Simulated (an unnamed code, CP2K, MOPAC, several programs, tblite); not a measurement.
Energy against volume for antiperovskite Na3FO, at fixed shape and fractional coordinates, computed by several methods (PBE and r2SCAN, where shown, with plane waves in the unnamed code); the cell shown is that of r2SCAN. Space group Pm-3m (No. 221), cubic; a = 4.347 Å in the conventional setting, 16.43 Å³ an atom. Around F lie 12 Na at 3.07 Å; around O lie 6 Na at 2.17 Å; around Na lie 2 O at 2.17 Å and 4 F at 3.07 Å. Spin-unpolarised throughout. Whether this structure exists isn't addressed. Energies count from each curve's lowest point; fits are third-order Birch-Murnaghan.

```xyz
5
Lattice="4.3468 0.0000 0.0000 0.0000 4.3468 0.0000 0.0000 0.0000 4.3468" Properties=species:S:1:pos:R:3 pbc="T T T"
F     0.0000    0.0000    0.0000
O     2.1734    2.1734    2.1734
Na    2.1734    2.1734    0.0000
Na    2.1734    0.0000    2.1734
Na    0.0000    2.1734    2.1734
```

r2SCAN, on the shape of its own relaxed cell:
```
V (Å³/atom)  E (meV/atom)
     15.441          7.99
     15.934          1.90
     16.426          0.00
     16.919          1.68
     17.412          6.41
```
V₀ = 16.43 Å³ an atom and B₀ = 39 GPa.

PM7 (MOPAC), on the shape of the cell shown, as a cluster of 40 atoms at the zone centre:
```csv
V (Å³/atom),E (meV/atom)
14.455,118.01
15.441,46.45
16.426,13.63
17.412,0.00
18.398,20.23
```
The points scatter about a smooth fit, so no fit is quoted.

PBE, on the shape of its own relaxed cell:

| V (Å³/atom) | E (meV/atom) |
| --- | --- |
| 16.094 | 7.60 |
| 16.608 | 1.82 |
| 17.121 | 0.00 |
| 17.635 | 1.49 |
| 18.149 | 5.81 |

V₀ = 17.13 Å³ an atom and B₀ = 34 GPa.

GFN2-xTB (tblite), on the shape of the cell shown, as a cluster of 40 atoms at the zone centre:
```
V (Å³/atom)  E (meV/atom)
     14.455        386.76
     15.441        256.42
     16.426        152.70
     17.412         68.98
     18.398          0.00
```
This method gives a far smaller gap than DFT in a full basis, or none.
The lowest point is an end point, so the minimum isn't bracketed.

**Question.** PBE/DZVP (CP2K), on the shape of the cell shown, gives

| V (Å³/atom) | E (meV/atom) |
| --- | --- |
| 14.455 | 59.12 |
| 15.441 | 21.16 |
| 16.426 | 3.21 |
| 17.412 | 0.00 |
| 18.398 | 7.92 |

What equilibrium volume and bulk modulus follow?

**Answer.** V₀ = 17.16 Å³ an atom and B₀ = 33 GPa.

Wall-clock times, where recorded: PBE single point in the unnamed code (5 runs, 5 atoms), 1.1 s each on 2 threads; r2SCAN single point in the unnamed code (5 runs, 5 atoms), 2.5 to 3.3 s each on 2 threads. They ran on Arm Neoverse V2. Each time covers all that its run computed. The hosts were shared, and the unnamed code was a development build.
